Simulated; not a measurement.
# BeLi: vertical and adiabatic energies of changing the electron count in Python

The task is vertical and adiabatic energies of changing the electron count, for BeLi.

All numbers are computed with an electronic-structure code through its Python package. Level of theory: PBE0/def2-SVP.

## 1. The system

Bond lengths: Li1–Be2 2.245 Å.

No structure file is read: the coordinates are typed or built in the script.

## 2. The script

The input, beli.py:

```python
# -*- coding: utf-8 -*-
import itertools

import dft as az
from ase.data import atomic_numbers, covalent_radii
import numpy as np

GEOMETRY = '''
Li    0.00000    0.00000    0.00000
Be    0.00000    0.00000    2.24500
'''

beli = az.Crystal.molecule()
for line in GEOMETRY.strip().splitlines():
    symbol, *xyz = line.split()
    beli = beli.atom(symbol, [float(v) for v in xyz])

base = (
    beli.calculation()
    .basis(gaussian='def2-SVP')
    .functional('pbe0')
    .spin('collinear', total=1)
)
symbols = [site.symbol for site in beli.cartesian_sites]
start = np.array([site.position_ang for site in beli.cartesian_sites], dtype=float)
data = base.relax(force_tolerance=0.01, max_steps=100).run(threads=1).report
end = np.array(data['positions_ang'])

minimum = az.Crystal.molecule()
for symbol, place in zip(symbols, end):
    minimum = minimum.atom(symbol, place.tolist())
ion = (
    minimum.calculation()
    .basis(gaussian='def2-SVP')
    .functional('pbe0')
    .charge(1)
)
vertical = ion.run(threads=1).report
settled = ion.relax(force_tolerance=0.01, max_steps=80).run(threads=1).report
print(f'vertical ionisation energy   {vertical["free_energy_ev"] - data["free_energy_ev"]:.3f} eV')
print(f'adiabatic, no zero point     {settled["free_energy_ev"] - data["free_energy_ev"]:.3f} eV')
print(f'relaxation energy of the ion {vertical["free_energy_ev"] - settled["free_energy_ev"]:.3f} eV')
ionised = np.array(settled['positions_ang'])
radius = [covalent_radii[atomic_numbers[s]] for s in symbols]
span = lambda where, i, j: np.linalg.norm(where[i] - where[j])
bonded = [(i, j) for i, j in itertools.combinations(range(len(symbols)), 2) if min(span(end, i, j), span(ionised, i, j)) < 1.2 * (radius[i] + radius[j])]
print('pair        before    after (A)')
for i, j in bonded:
    print(f'{symbols[i]}{i}-{symbols[j]}{j}'.ljust(10), f'{span(end, i, j):8.4f} {span(ionised, i, j):8.4f}')
```

## 3. What the engine is handed

The engine receives this input (first run):

```yaml
crystal:
  periodic: [false, false, false]
  atoms:
    - { symbol: Li, position_ang: [0.0, 0.0, 0.0] }
    - { symbol: Be, position_ang: [0.0, 0.0, 2.245] }
basis:
  gaussian:
    orbitals: def2-SVP
hamiltonian:
  xc: pbe0
magnetization:
  spin_polarized: true
  initial_magnetization: 1.0
relax:
  f_tol: 0.01
  max_steps: 100
```

## 4. Running it

Launch:

```
$ python beli.py
```

Log:

```text
vertical ionisation energy   5.354 eV
adiabatic, no zero point     5.354 eV
relaxation energy of the ion 0.001 eV
pair        before    after (A)
Li0-Be1      2.5947   2.6244
```

It took 4.4 s on 1 thread of Arm Neoverse V1, shared host; peak memory 0.17 GiB.

## 5. Inputs of later runs

The engine's inputs for the other runs:

Run 2, against run 1:

```diff
@@ -4,2 +4,2 @@
-    - { symbol: Li, position_ang: [0.0, 0.0, 0.0] }
-    - { symbol: Be, position_ang: [0.0, 0.0, 2.245] }
+    - { symbol: Li, position_ang: [-4.318989071018863e-14, 1.1199042138742459e-14, -0.17487178101174525] }
+    - { symbol: Be, position_ang: [4.318989071018863e-14, -1.1199042138742459e-14, 2.419871781011745] }
@@ -11,6 +11 @@
-magnetization:
-  spin_polarized: true
-  initial_magnetization: 1.0
-relax:
-  f_tol: 0.01
-  max_steps: 100
+total_charge: 1.0
```

Run 3, against run 1:

```diff
@@ -4,2 +4,2 @@
-    - { symbol: Li, position_ang: [0.0, 0.0, 0.0] }
-    - { symbol: Be, position_ang: [0.0, 0.0, 2.245] }
+    - { symbol: Li, position_ang: [-4.318989071018863e-14, 1.1199042138742459e-14, -0.17487178101174525] }
+    - { symbol: Be, position_ang: [4.318989071018863e-14, -1.1199042138742459e-14, 2.419871781011745] }
@@ -11,3 +11 @@
-magnetization:
-  spin_polarized: true
-  initial_magnetization: 1.0
+total_charge: 1.0
@@ -16 +14 @@
-  max_steps: 100
+  max_steps: 80
```

## 6. The engine's runs

One row for each of the 3 runs:

| run | kind of run | system | unpaired or total moment | energy (eV) | <S²> | SCF cycles in all | CPU time (s) |
| --- | --- | --- | --- | --- | --- | --- | --- |
| 1 | relaxation | BeLi | 1 | -601.3192 | 0.77 | 70 | 2.5 |
| 2 | single point | BeLi, charge +1 | not set | -595.9647 | 0.00 | 12 | 0.23 |
| 3 | relaxation | BeLi, charge +1 | not set | -595.9654 | 0.00 | 36 | 1.1 |

Totals carry meaning only in balanced differences at one level of theory.

## 7. Path of the relaxation of run 1

Step by step:

```
step  energy from step 1 (eV)  largest force component (eV/Å)
   1                   0.0000                          1.1419
   2                  -0.1647                          0.0745
   3                  -0.1661                          0.0328
   4                  -0.1665                          0.0027
```

Step 1 is the start.

Before: Bond lengths: Li1–Be2 2.245 Å.

After: Bond lengths: Li1–Be2 2.595 Å.

## 8. Path of the relaxation of run 3

Step by step:

| step | E - E(step 1) (eV) | largest force component (eV/Å) |
| --- | --- | --- |
| 1 | 0.0000 | 0.0480 |
| 2 | -0.0006 | 0.0175 |
| 3 | -0.0007 | 0.0008 |

Step 1 is the start.

Before: Bond lengths: Li1–Be2 2.595 Å.

After: Bond lengths: Li1–Be2 2.624 Å.

## 9. What came out

| quantity | value |
| --- | --- |
| vertical ionisation energy | 5.354 eV |
| adiabatic ionisation energy, no zero point | 5.354 eV |
| runs compared | 3 |

What this shows: The ionisation energy is a difference of two total energies at the neutral geometry; letting the ion relax lowers it by 0.00 eV. Run 1: After 3 moves the largest shift is 0.175 Å. Run 3: The relaxation took 2 moves; the largest shift is 0.015 Å. What to keep in mind:
- The energies are electronic: no zero-point or thermal terms, and the basis set is short of its limit. The product may relax into another structure. 
- The species is open-shell (spin multiplicity 2).
- Only the spin states typed were run; another state of an ion can lie lower, by up to an eV or two.
- The spin state was assumed, and another may lie lower.
